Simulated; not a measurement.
# A Si vacancy in beta-Si3N4, 41 atoms, charge −4, part 3 of 4

PAW. The steps go on from the part before.

### 4 Elastic band between the two sites

Contents of in.yaml:

```yaml
crystal:
  lattice:
    - [7.624715, 0.000000, 0.000000]
    - [-3.812357, 6.603197, 0.000000]
    - [0.000000, 0.000000, 8.731299]
  atoms:
    - { symbol: Si, position: [0.174170, 0.764622, 0.085418] }
    - { symbol: Si, position: [0.180840, 0.768854, 0.417106] }
    - { symbol: Si, position: [0.174260, 0.764647, 0.748849] }
    - { symbol: Si, position: [0.232459, 0.401792, 0.089964] }
    - { symbol: Si, position: [0.232457, 0.401781, 0.744288] }
    - { symbol: Si, position: [0.590707, 0.823926, 0.084327] }
    - { symbol: Si, position: [0.585015, 0.821107, 0.417023] }
    - { symbol: Si, position: [0.590789, 0.823939, 0.749839] }
    - { symbol: Si, position: [0.832217, 0.232002, 0.257755] }
    - { symbol: Si, position: [0.832151, 0.232022, 0.576419] }
    - { symbol: Si, position: [0.827214, 0.233722, 0.917074] }
    - { symbol: Si, position: [0.761919, 0.587230, 0.251141] }
    - { symbol: Si, position: [0.762022, 0.587271, 0.582890] }
    - { symbol: Si, position: [0.766763, 0.591972, 0.917009] }
    - { symbol: Si, position: [0.403686, 0.181199, 0.250247] }
    - { symbol: Si, position: [0.403656, 0.181189, 0.584063] }
    - { symbol: Si, position: [0.399946, 0.173406, 0.917140] }
    - { symbol: N, position: [0.331800, 0.664222, 0.078715] }
    - { symbol: N, position: [0.339597, 0.686143, 0.416650] }
    - { symbol: N, position: [0.331916, 0.664234, 0.755514] }
    - { symbol: N, position: [0.668397, 0.330274, 0.246535] }
    - { symbol: N, position: [0.668384, 0.330326, 0.587639] }
    - { symbol: N, position: [0.663506, 0.331898, 0.917184] }
    - { symbol: N, position: [0.333728, 0.024806, 0.082090] }
    - { symbol: N, position: [0.323031, 0.036860, 0.417186] }
    - { symbol: N, position: [0.333768, 0.024777, 0.752229] }
    - { symbol: N, position: [0.969012, 0.302004, 0.083168] }
    - { symbol: N, position: [0.961079, 0.292266, 0.417128] }
    - { symbol: N, position: [0.968935, 0.302150, 0.750998] }
    - { symbol: N, position: [0.703336, 0.673101, 0.081690] }
    - { symbol: N, position: [0.706476, 0.674920, 0.417068] }
    - { symbol: N, position: [0.703379, 0.673114, 0.752394] }
    - { symbol: N, position: [0.674899, 0.967532, 0.246431] }
    - { symbol: N, position: [0.674612, 0.967499, 0.587661] }
    - { symbol: N, position: [0.670551, 0.969308, 0.917061] }
    - { symbol: N, position: [0.026579, 0.702212, 0.249163] }
    - { symbol: N, position: [0.026707, 0.702187, 0.584966] }
    - { symbol: N, position: [0.028076, 0.697598, 0.917079] }
    - { symbol: N, position: [0.323384, 0.341574, 0.234792] }
    - { symbol: N, position: [0.323225, 0.341377, 0.599498] }
    - { symbol: N, position: [0.289761, 0.324082, 0.917109] }
  symmetry: { detect: false }
kpoints:
  mp_grid: { grid: [1, 1, 1], shift: [0.25, 0.25, 0.25] }
hamiltonian:
  xc: pbesol
total_charge: -4
scf:
  occupations: { method: fermi_dirac, width: 0.01 }
neb:
  images: 5
  f_tol: 0.06
  max_iterations: 90
  relax_end_points: true
  final_atoms:
    - { symbol: Si, position: [0.174170, 0.764622, 0.085418] }
    - { symbol: Si, position: [0.180840, 0.768854, 0.417106] }
    - { symbol: Si, position: [0.174260, 0.764647, 0.748849] }
    - { symbol: Si, position: [0.232459, 0.401792, 0.089964] }
    - { symbol: Si, position: [0.232457, 0.401781, 0.744288] }
    - { symbol: Si, position: [0.590707, 0.823926, 0.084327] }
    - { symbol: Si, position: [0.585015, 0.821107, 0.417023] }
    - { symbol: Si, position: [0.590789, 0.823939, 0.749839] }
    - { symbol: Si, position: [0.832217, 0.232002, 0.257755] }
    - { symbol: Si, position: [1.232430, 0.406380, 0.416670] }
    - { symbol: Si, position: [0.827214, 0.233722, 0.917074] }
    - { symbol: Si, position: [0.761919, 0.587230, 0.251141] }
    - { symbol: Si, position: [0.762022, 0.587271, 0.582890] }
    - { symbol: Si, position: [0.766763, 0.591972, 0.917009] }
    - { symbol: Si, position: [0.403686, 0.181199, 0.250247] }
    - { symbol: Si, position: [0.403656, 0.181189, 0.584063] }
    - { symbol: Si, position: [0.399946, 0.173406, 0.917140] }
    - { symbol: N, position: [0.331800, 0.664222, 0.078715] }
    - { symbol: N, position: [0.339597, 0.686143, 0.416650] }
    - { symbol: N, position: [0.331916, 0.664234, 0.755514] }
    - { symbol: N, position: [0.668397, 0.330274, 0.246535] }
    - { symbol: N, position: [0.668384, 0.330326, 0.587639] }
    - { symbol: N, position: [0.663506, 0.331898, 0.917184] }
    - { symbol: N, position: [0.333728, 0.024806, 0.082090] }
    - { symbol: N, position: [0.323031, 0.036860, 0.417186] }
    - { symbol: N, position: [0.333768, 0.024777, 0.752229] }
    - { symbol: N, position: [0.969012, 0.302004, 0.083168] }
    - { symbol: N, position: [0.961079, 0.292266, 0.417128] }
    - { symbol: N, position: [0.968935, 0.302150, 0.750998] }
    - { symbol: N, position: [0.703336, 0.673101, 0.081690] }
    - { symbol: N, position: [0.706476, 0.674920, 0.417068] }
    - { symbol: N, position: [0.703379, 0.673114, 0.752394] }
    - { symbol: N, position: [0.674899, 0.967532, 0.246431] }
    - { symbol: N, position: [0.674612, 0.967499, 0.587661] }
    - { symbol: N, position: [0.670551, 0.969308, 0.917061] }
    - { symbol: N, position: [0.026579, 0.702212, 0.249163] }
    - { symbol: N, position: [0.026707, 0.702187, 0.584966] }
    - { symbol: N, position: [0.028076, 0.697598, 0.917079] }
    - { symbol: N, position: [0.323384, 0.341574, 0.234792] }
    - { symbol: N, position: [0.323225, 0.341377, 0.599498] }
    - { symbol: N, position: [0.289761, 0.324082, 0.917109] }
```

Launch:

```console
$ dft run in.yaml --threads 4 --pin off --max-ram 42750MiB --runs-dir r --events-out ev --progress --plain --backend cuda --devices 0, --max-vram 37GiB
```

What it wrote:

```text
Pseudopotentials: kind: paw
Functional definition: PBEsol
  exchange = pbesol_x
  correlation = pbesol_c
parallel-image band execution: 3 concurrent image workers
NEB image 0
Crystal: 41 atoms, lattice volume = 439.599 Å³
Basis set: ecut = 420 eV, 8663 PW (Γ), exchange–correlation on 108×108×120 points (8 copies of the dense FFT grid, shifted against one another)
Bands: 137, of which v1, the nominal top of the filled ones, is band 96 counted from 1 (95 counted from 0)
Symmetry: 1 space group operations
k-points: 1
Non-local potential: Si, projectors of the file, l = 0: 2, l = 1: 2, l = 2: 2
Non-local potential: N, projectors of the file, l = 0: 2, l = 1: 2, l = 2: 1
PAW form: soft (Blöchl's): semilocal exchange-correlation on the pseudo side does not see the compensation charge
PAW frozen core: Si, regenerated for the run's functional, and the local potential with it (the file was generated under x = pbe(κ = 0.804, μ = 0.2195149727645171), c = pbe(β = 0.06672455060314922))
PAW frozen core: N, regenerated for the run's functional, and the local potential with it (the file was generated under x = pbe(κ = 0.804, μ = 0.2195149727645171), c = pbe(β = 0.06672455060314922))
PAW one-centre angular grid: Si, 110 points (default); XC on 64 Gauss nodes
PAW one-centre angular grid: N, 110 points (default); XC on 64 Gauss nodes
Initial density: superposition of atomic densities (neutral atoms scaled as one to the charged cell's electrons: chi_scale 0, normalization atom), corrected by the library's trained network
Initial wavefunctions: pseudopotential atomic-orbital guess
Functional: x = pbesol(κ = 0.804, μ = 0.12345679012345678), c = pbesol(β = 0.046)
SCF iter   1: F=—  HF=-19659.217068 eV  |F-HF|=—  |Δ(HF+E_count)|=         —  Δρ=3.58e-2  dr2=7.73e0  ethr=1.77e-3  ⟨swp⟩=6.0  Hψ=641  notcnv=0  defer=21
preconditioner: auto → Resta (q_TF=auto, 2.376 Å⁻¹)  ε∞=4.2  [insulator: Δε(μ)=4.751 eV  Ē_g=13.824 eV  σ=0.010 eV  W_gap=1.00  n_scr=96 (ndim 8)  ℏωp=24.5 eV  f_vac=0.037  D(μ)=0.00/eV (n_scr^D=0)  ε∞_Penn≈4.2]
SCF iter   2: F=—  HF=-19657.115705 eV  |F-HF|=—  |Δ(HF+E_count)|=    2.10e0  Δρ=9.65e-3  dr2=6.79e-1  ethr=1.77e-3  ⟨swp⟩=2.0  Hψ=236  notcnv=0  defer=35
[... 7 lines of SCF cycles left out ...]
SCF iter  10: F=—  HF=-19656.881456 eV  |F-HF|=—  |Δ(HF+E_count)|=   7.85e-7  Δρ=8.68e-6  dr2=3.29e-7  ethr=3.99e-10  ⟨swp⟩=2.0  Hψ=195  notcnv=0  defer=34
SCF iter  11: F=-19656.881456 eV  HF=-19656.881456 eV  |F-HF|=6.24e-9  |Δ(HF+E_count)|=   4.26e-8  Δρ=1.63e-6  dr2=1.49e-8  ethr=5.21e-11  ⟨swp⟩=3.0  Hψ=495  notcnv=0
SCF 1 converged in 11 iterations: F = -19656.881456 eV  dr2 = 1.49e-8
NSCF: frozen V_eff on 1 k-points
NEB image 6
SCF iter   1: F=—  HF=-19655.967869 eV  |F-HF|=—  |Δ(HF+E_count)|=         —  Δρ=4.13e-2  dr2=1.30e1  ethr=1.77e-3  ⟨swp⟩=7.0  Hψ=687  notcnv=0  defer=22
preconditioner: auto → Resta (q_TF=auto, 2.376 Å⁻¹)  ε∞=4.2  [insulator: Δε(μ)=3.637 eV  Ē_g=13.658 eV  σ=0.010 eV  W_gap=1.00  n_scr=96 (ndim 8)  ℏωp=24.5 eV  f_vac=0.036  D(μ)=0.00/eV (n_scr^D=0)  ε∞_Penn≈4.2]
SCF iter   2: F=—  HF=-19652.707331 eV  |F-HF|=—  |Δ(HF+E_count)|=    3.26e0  Δρ=1.43e-2  dr2=1.23e0  ethr=1.77e-3  ⟨swp⟩=3.0  Hψ=254  notcnv=0  defer=35
[... 3 lines of SCF cycles left out ...]
SCF iter   6: F=—  HF=-19652.244564 eV  |F-HF|=—  |Δ(HF+E_count)|=   1.48e-3  Δρ=4.14e-4  dr2=9.27e-4  ethr=2.26e-6  ⟨swp⟩=2.0  Hψ=184  notcnv=0  defer=35
SCF iter   7: F=—  HF=-19652.244301 eV  |F-HF|=—  |Δ(HF+E_count)|=   2.63e-4  Δρ=1.82e-4  dr2=2.17e-4  ethr=4.83e-7  ⟨swp⟩=2.0  Hψ=178  notcnv=0  defer=35
NSCF: frozen V_eff on 1 k-points
NEB end point (image 0): max|allowed force component| = 2.525e-2 eV/Å (the criterion of neb.relax_end_points is 1.200e-2)
NEB end point (image 6): max|allowed force component| = 6.922e0 eV/Å (the criterion of neb.relax_end_points is 1.200e-2)
NEB image 0, for its relaxation
Initial density: handed on by an earlier stage of this run
Initial wavefunctions: those handed on with the density
[... from here the SCF cycle lines were not kept, up to the last twenty ...]
preconditioner: auto → Resta (q_TF=auto, 2.376 Å⁻¹)  ε∞=4.1  [insulator: Δε(μ)=4.038 eV  Ē_g=13.966 eV  σ=0.010 eV  W_gap=1.00  n_scr=96 (ndim 8)  ℏωp=24.5 eV  f_vac=0.030  D(μ)=0.00/eV (n_scr^D=0)  ε∞_Penn≈4.1]
NEB image 0, for its relaxation
preconditioner: auto → Resta (q_TF=auto, 2.376 Å⁻¹)  ε∞=4.1  [insulator: Δε(μ)=4.036 eV  Ē_g=13.966 eV  σ=0.010 eV  W_gap=1.00  n_scr=96 (ndim 8)  ℏωp=24.5 eV  f_vac=0.030  D(μ)=0.00/eV (n_scr^D=0)  ε∞_Penn≈4.1]
NEB image 0, for its relaxation
preconditioner: auto → Resta (q_TF=auto, 2.376 Å⁻¹)  ε∞=4.1  [insulator: Δε(μ)=4.034 eV  Ē_g=13.966 eV  σ=0.010 eV  W_gap=1.00  n_scr=96 (ndim 8)  ℏωp=24.5 eV  f_vac=0.030  D(μ)=0.00/eV (n_scr^D=0)  ε∞_Penn≈4.1]
NEB image 0
preconditioner: auto → Resta (q_TF=auto, 2.376 Å⁻¹)  ε∞=4.1  [insulator: Δε(μ)=4.033 eV  Ē_g=13.966 eV  σ=0.010 eV  W_gap=1.00  n_scr=96 (ndim 8)  ℏωp=24.5 eV  f_vac=0.030  D(μ)=0.00/eV (n_scr^D=0)  ε∞_Penn≈4.1]
NSCF: frozen V_eff on 1 k-points
NEB end point (image 0): relaxed in 12 SCF iterations, 0.000205 eV lower, largest move of an atom 0.004 Å; not tested for a saddle point
NEB image 6, for its relaxation
preconditioner: auto → Resta (q_TF=auto, 2.376 Å⁻¹)  ε∞=4.2  [insulator: Δε(μ)=2.311 eV  Ē_g=13.764 eV  σ=0.010 eV  W_gap=1.00  n_scr=96 (ndim 8)  ℏωp=24.5 eV  f_vac=0.029  D(μ)=0.00/eV (n_scr^D=0)  ε∞_Penn≈4.2]
NEB image 6, for its relaxation
preconditioner: auto → Resta (q_TF=auto, 2.376 Å⁻¹)  ε∞=4.1  [insulator: Δε(μ)=3.350 eV  Ē_g=13.881 eV  σ=0.010 eV  W_gap=1.00  n_scr=96 (ndim 8)  ℏωp=24.5 eV  f_vac=0.029  D(μ)=0.00/eV (n_scr^D=0)  ε∞_Penn≈4.1]
NEB image 6, for its relaxation
preconditioner: auto → Resta (q_TF=auto, 2.376 Å⁻¹)  ε∞=4.1  [insulator: Δε(μ)=4.029 eV  Ē_g=13.980 eV  σ=0.010 eV  W_gap=1.00  n_scr=96 (ndim 8)  ℏωp=24.5 eV  f_vac=0.029  D(μ)=0.00/eV (n_scr^D=0)  ε∞_Penn≈4.1]
NEB image 6, for its relaxation
preconditioner: auto → Resta (q_TF=auto, 2.376 Å⁻¹)  ε∞=4.1  [insulator: Δε(μ)=3.946 eV  Ē_g=13.992 eV  σ=0.010 eV  W_gap=1.00  n_scr=96 (ndim 8)  ℏωp=24.5 eV  f_vac=0.029  D(μ)=0.00/eV (n_scr^D=0)  ε∞_Penn≈4.1]
NEB image 6, for its relaxation
preconditioner: auto → Resta (q_TF=auto, 2.376 Å⁻¹)  ε∞=4.1  [insulator: Δε(μ)=3.959 eV  Ē_g=13.970 eV  σ=0.010 eV  W_gap=1.00  n_scr=96 (ndim 8)  ℏωp=24.5 eV  f_vac=0.030  D(μ)=0.00/eV (n_scr^D=0)  ε∞_Penn≈4.1]
NEB image 6, for its relaxation
preconditioner: auto → Resta (q_TF=auto, 2.376 Å⁻¹)  ε∞=4.1  [insulator: Δε(μ)=3.983 eV  Ē_g=13.974 eV  σ=0.010 eV  W_gap=1.00  n_scr=96 (ndim 8)  ℏωp=24.5 eV  f_vac=0.030  D(μ)=0.00/eV (n_scr^D=0)  ε∞_Penn≈4.1]
NEB image 6, for its relaxation
preconditioner: auto → Resta (q_TF=auto, 2.376 Å⁻¹)  ε∞=4.1  [insulator: Δε(μ)=3.996 eV  Ē_g=13.972 eV  σ=0.010 eV  W_gap=1.00  n_scr=96 (ndim 8)  ℏωp=24.5 eV  f_vac=0.030  D(μ)=0.00/eV (n_scr^D=0)  ε∞_Penn≈4.1]
NEB image 6, for its relaxation
preconditioner: auto → Resta (q_TF=auto, 2.376 Å⁻¹)  ε∞=4.1  [insulator: Δε(μ)=3.994 eV  Ē_g=13.972 eV  σ=0.010 eV  W_gap=1.00  n_scr=96 (ndim 8)  ℏωp=24.5 eV  f_vac=0.030  D(μ)=0.00/eV (n_scr^D=0)  ε∞_Penn≈4.1]
NEB image 6
NSCF: frozen V_eff on 1 k-points
NEB end point (image 6): relaxed in 56 SCF iterations, 4.697936 eV lower, largest move of an atom 0.287 Å; not tested for a saddle point
NEB image 1
preconditioner: auto → Resta (q_TF=auto, 2.376 Å⁻¹)  ε∞=4.2  [insulator: Δε(μ)=4.284 eV  Ē_g=13.753 eV  σ=0.010 eV  W_gap=1.00  n_scr=96 (ndim 8)  ℏωp=24.5 eV  f_vac=0.036  D(μ)=0.00/eV (n_scr^D=0)  ε∞_Penn≈4.2]
NEB image 2
preconditioner: auto → Resta (q_TF=auto, 2.376 Å⁻¹)  ε∞=4.2  [insulator: Δε(μ)=2.506 eV  Ē_g=13.671 eV  σ=0.010 eV  W_gap=1.00  n_scr=96 (ndim 8)  ℏωp=24.5 eV  f_vac=0.036  D(μ)=0.00/eV (n_scr^D=0)  ε∞_Penn≈4.2]
NEB image 3
preconditioner: auto → Resta (q_TF=auto, 2.376 Å⁻¹)  ε∞=4.7  [insulator: Δε(μ)=0.234 eV  Ē_g=12.689 eV  σ=0.010 eV  W_gap=1.00  n_scr=96 (ndim 8)  ℏωp=24.4 eV  f_vac=0.070  D(μ)=0.00/eV (n_scr^D=0)  ε∞_Penn≈4.7  vacuum switching on, ρ_ref=1.2e-2 e/Å³]
NEB image 4
preconditioner: auto → Resta (q_TF=auto, 2.376 Å⁻¹)  ε∞=4.2  [insulator: Δε(μ)=2.612 eV  Ē_g=13.696 eV  σ=0.010 eV  W_gap=1.00  n_scr=96 (ndim 8)  ℏωp=24.5 eV  f_vac=0.035  D(μ)=0.00/eV (n_scr^D=0)  ε∞_Penn≈4.2]
NEB image 5
preconditioner: auto → Resta (q_TF=auto, 2.376 Å⁻¹)  ε∞=4.2  [insulator: Δε(μ)=4.383 eV  Ē_g=13.785 eV  σ=0.010 eV  W_gap=1.00  n_scr=96 (ndim 8)  ℏωp=24.5 eV  f_vac=0.036  D(μ)=0.00/eV (n_scr^D=0)  ε∞_Penn≈4.2]
NEB iter   1: max|band force component| = 2.186e2 eV/Å  barrier→ = 56.6973 eV  barrier← = 56.7587 eV  Δτ_max = 0.1982 Å  (85 SCF iters)
[... from here on, the SCF cycles and remarks between the steps are left out ...]
NEB iter   2: max|band force component| = 6.212e1 eV/Å  barrier→ = 14.6438 eV  barrier← = 14.7052 eV  Δτ_max = 0.1059 Å  (51 SCF iters)
NEB iter   3: max|band force component| = 3.296e1 eV/Å  barrier→ = 8.0145 eV  barrier← = 8.0759 eV  Δτ_max = 0.2000 Å  (43 SCF iters)
NEB iter   4: max|band force component| = 1.238e1 eV/Å  barrier→ = 4.4023 eV  barrier← = 4.4637 eV  Δτ_max = 0.2000 Å  (43 SCF iters)
NEB iter   5: max|band force component| = 6.843e0 eV/Å  barrier→ = 3.6515 eV  barrier← = 3.7128 eV  Δτ_max = 0.1991 Å  (42 SCF iters)
NEB iter   6: max|band force component| = 3.552e0 eV/Å  barrier→ = 3.6295 eV  barrier← = 3.6908 eV  Δτ_max = 0.1646 Å  (43 SCF iters)
NEB iter   7: max|band force component| = 2.409e0 eV/Å  barrier→ = 3.6803 eV  barrier← = 3.7417 eV  Δτ_max = 0.1006 Å  (41 SCF iters)
NEB iter   8: max|band force component| = 1.294e0 eV/Å  barrier→ = 3.6621 eV  barrier← = 3.7235 eV  Δτ_max = 0.0728 Å  (39 SCF iters)
NEB iter   9: max|band force component| = 6.065e-1 eV/Å  barrier→ = 3.5712 eV  barrier← = 3.6325 eV  Δτ_max = 0.1809 Å  (38 SCF iters)
NEB iter  10: max|band force component| = 9.532e-1 eV/Å  barrier→ = 3.5006 eV  barrier← = 3.5620 eV  Δτ_max = 0.0920 Å  (41 SCF iters)
NEB iter  11: max|band force component| = 6.920e-1 eV/Å  barrier→ = 3.4008 eV  barrier← = 3.4621 eV  Δτ_max = 0.0492 Å  (35 SCF iters)
NEB iter  12: max|band force component| = 5.014e-1 eV/Å  barrier→ = 3.3522 eV  barrier← = 3.4136 eV  Δτ_max = 0.0951 Å  (35 SCF iters)
NEB iter  13: max|band force component| = 8.078e-1 eV/Å  barrier→ = 3.2996 eV  barrier← = 3.3610 eV  CI = image 4  Δτ_max = 0.0947 Å  (38 SCF iters)
NEB iter  14: max|band force component| = 5.157e-1 eV/Å  barrier→ = 3.3991 eV  barrier← = 3.4605 eV  CI = image 4  Δτ_max = 0.1396 Å  (37 SCF iters)
NEB iter  15: max|band force component| = 1.939e-1 eV/Å  barrier→ = 3.4405 eV  barrier← = 3.5019 eV  CI = image 4  Δτ_max = 0.0157 Å  (39 SCF iters)
NEB iter  16: max|band force component| = 1.042e-1 eV/Å  barrier→ = 3.4355 eV  barrier← = 3.4969 eV  CI = image 4  Δτ_max = 0.0313 Å  (32 SCF iters)
NEB iter  17: max|band force component| = 1.067e-1 eV/Å  barrier→ = 3.4326 eV  barrier← = 3.4940 eV  CI = image 4  Δτ_max = 0.0156 Å  (31 SCF iters)
NEB iter  18: max|band force component| = 8.986e-2 eV/Å  barrier→ = 3.4317 eV  barrier← = 3.4931 eV  CI = image 4  Δτ_max = 0.0259 Å  (29 SCF iters)
NEB iter  19: max|band force component| = 4.553e-2 eV/Å  barrier→ = 3.4312 eV  barrier← = 3.4925 eV  CI = image 4  CI's point: of a kind that is not told: the force calls were inconclusive, a negative curvature could not be distinguished from the path's own, the only one lies far off the path, or fixed occupations may fill a level only in part  Δτ_max = 0.0000 Å  (373 SCF iters)
SCF converged after 6 iterations
Free energy (F): -19653.450499 eV
Harris-Foulkes:  -19653.450499 eV  (|F-HF|=1.21e-8)
Internal energy: -19653.450499 eV  (E = F + TS)
E sigma→0 (E₀):  -19653.450499 eV
Fermi energy:    9.723592 eV
--- Per-component energies (eV) ---
  E_band       = 112.535435
  E_kinetic    = 4053.750004
  E_local      = -6578.254518  (includes V_loc(G=0)·N_el)
  E_nonlocal   = 1531.749429
  E_hartree    = 2177.560500
  E_xc         = -2437.857388
  E_vxc        = -2724.876918  (∫ρ·V_xc dr)
  E_paw        = -11441.871717  (= ΣΔE_a)
  E_vpaw       = -524.957313  (= ΣTr[D̂ρ^β])
  E_aug_tail   = 0.002430  (compensation charges beyond the density's cutoff)
  E_ewald      = -6959.740143
  E_core_change = 1.210903  (= ΣΔE_core)
  E_smearing   = -0.000000  (= −TS)
  E_closure    = 0.000000  (closes the sum)
  E_deformation_potential = -62.858841  (in the stress; not in F)
  Σ components = -19653.450499   (vs F -19653.450499, Δ=0.00e0)
--- Forces (eV/Å), atoms counted from 1 ---
  atom   1  Si     0.00360486    -0.00283190    -0.00138668
  atom   2  Si     0.00680111    -0.00132701     0.00577153
[... 1 atom left out ...]
  atom   4  Si     0.01830163     0.00797667    -0.01124476
  atom   5  Si    -0.00855871     0.00510009    -0.00336904
[... 1 atom left out ...]
  atom   7  Si    -0.01091236    -0.00044242     0.00201509
[... 1 atom left out ...]
  atom   9  Si     0.01330717     0.00181881    -0.00331589
  atom  10  Si     0.02660934    -0.01833344     0.01240614
[... 1 atom left out ...]
  atom  12  Si     0.01103701     0.01194624    -0.00131677
[... 2 atoms left out ...]
  atom  15  Si    -0.00076074     0.01121352    -0.00474004
[... 3 atoms left out ...]
  atom  19  N      0.01847985     0.01268094    -0.00435090
[... 8 atoms left out ...]
  atom  28  N     -0.04313511    -0.00639826    -0.00681857
[... 10 atoms left out ...]
  atom  39  N     -0.00787797    -0.02621917     0.01428845
  atom  40  N     -0.00672307     0.00801595     0.00403953
[... 1 atom left out ...]
  max |Σ_I F_I| component: 2.66e-5 eV/Å
--- Band table (eV) ---
  k-point 0: bands = [... 84 lower levels ..., "6.3493", "6.4490", "6.5694", "6.6890", "6.8876", "7.1021", "7.2967", "7.4432", "7.6843", "7.7781", "7.8938", "8.0525", "11.3946", "12.1584", "12.3604", "12.4615", "12.6820", "12.7546", "12.8556", "12.9946", "13.0984", "13.1559", "13.2946", "13.4440", ... 29 higher levels ...]
--- NEB band (7 images, 19 band iterations, 1115 SCF iterations, 68 more in tests of the images' electronic states and relaxations of end points) ---
  forward barrier  = 3.431162 eV
  backward barrier = 3.492519 eV
  lagrangian_above_aufbau_ev (what the smearing adds, to first order; not taken off the barriers): saddle image -0.000000 eV, end points -0.000000 and -0.000000 eV
  climbing image's point = of a kind that is not told: the force calls were inconclusive, a negative curvature could not be distinguished from the path's own, the only one lies far off the path, or fixed occupations may fill a level only in part (lowest curvatures found: -5.16 and 0.63 eV/Å²)
  energies are F+E_penalty+E_count in eV, relative to image 0
  image     s (Å)  Δ vs image 0  max|band force component| (eV/Å)
      0    0.0000      0.000000                                 —
      1    0.9285      1.192112                          9.772e-3
      2    1.8571      1.066273                          1.249e-2
      3    2.7851      1.607685                          1.394e-2
  *   4    3.7129      3.431162                          4.354e-2
      5    4.5872      1.871705                          4.553e-2
      6    5.4615     -0.061357                                 —
  climbing-image geometry (image 4):
  cell:  # Å, volume = 439.5990 Å³
    - [7.624715, 0.0, 0.0]
    - [-3.812357, 6.603197, 0.0]
    - [0.0, 0.0, 8.731299]
  atoms:
    - { symbol: Si, position: [0.17317205391196566, 0.7626051489941034, 0.08432062325235311] }
    - { symbol: Si, position: [0.17495127288813084, 0.7680886226223944, 0.4179018765520413] }
[... 1 atom left out ...]
    - { symbol: Si, position: [0.23166063881293716, 0.39973875110336216, 0.09878903138163377] }
    - { symbol: Si, position: [0.2591631034737241, 0.4221439948055807, 0.7736994247460096] }
[... 1 atom left out ...]
    - { symbol: Si, position: [0.5790134364075973, 0.8181764030727247, 0.4237344965710012] }
[... 1 atom left out ...]
    - { symbol: Si, position: [0.8182764801459455, 0.22110355358045491, 0.2401899124093846] }
[... 9 atoms left out ...]
    - { symbol: N, position: [0.32109176669080053, 0.6654555055610261, 0.4348412299318095] }
[... 8 atoms left out ...]
    - { symbol: N, position: [0.966868331562128, 0.2873594204176754, 0.38505600539053275] }
[... 10 atoms left out ...]
    - { symbol: N, position: [0.32392037587544675, 0.3401268137142977, 0.24345678144191502] }
    - { symbol: N, position: [0.27391436703979977, 0.31189792123825566, 0.6056052440600344] }
[... 1 atom left out; the next input holds them all, rounded ...]
```

Wall time 39 s (1 × NVIDIA H100 80GB HBM3 with 4 threads of AMD EPYC 7R13, shared host); peak host memory 1.6 GiB.

Images of the final band:

| image | path (Å) | energy (eV) | Si10: x | y | z (Å) |
| --- | --- | --- | --- | --- | --- |
| 0 | 0.00 | 0.000 | 5.459 | 1.532 | 5.033 |
| 1 | 0.93 | 1.192 | 5.677 | 1.531 | 5.047 |
| 2 | 1.86 | 1.066 | 6.391 | 1.351 | 5.019 |
| 3 | 2.79 | 1.608 | 6.619 | 1.548 | 4.922 |
| 4 | 3.71 | 3.431 | 6.914 | 2.240 | 4.740 |
| 5 | 4.59 | 1.872 | 7.394 | 2.586 | 4.165 |
| 6 | 5.46 | -0.061 | 7.783 | 2.652 | 3.643 |

At the highest image the nearest atoms to Si10 are N28 at 1.56 Å, N40 at 1.71 Å, N29 at 1.84 Å, Si5 at 2.35 Å, N19 at 2.43 Å.

The barrier read from these images is 3.43 eV, at the single k point (¼, ¼, ¼) in a cell of 41 atoms; the order of the top was left open.

[end of part 3 of 4]
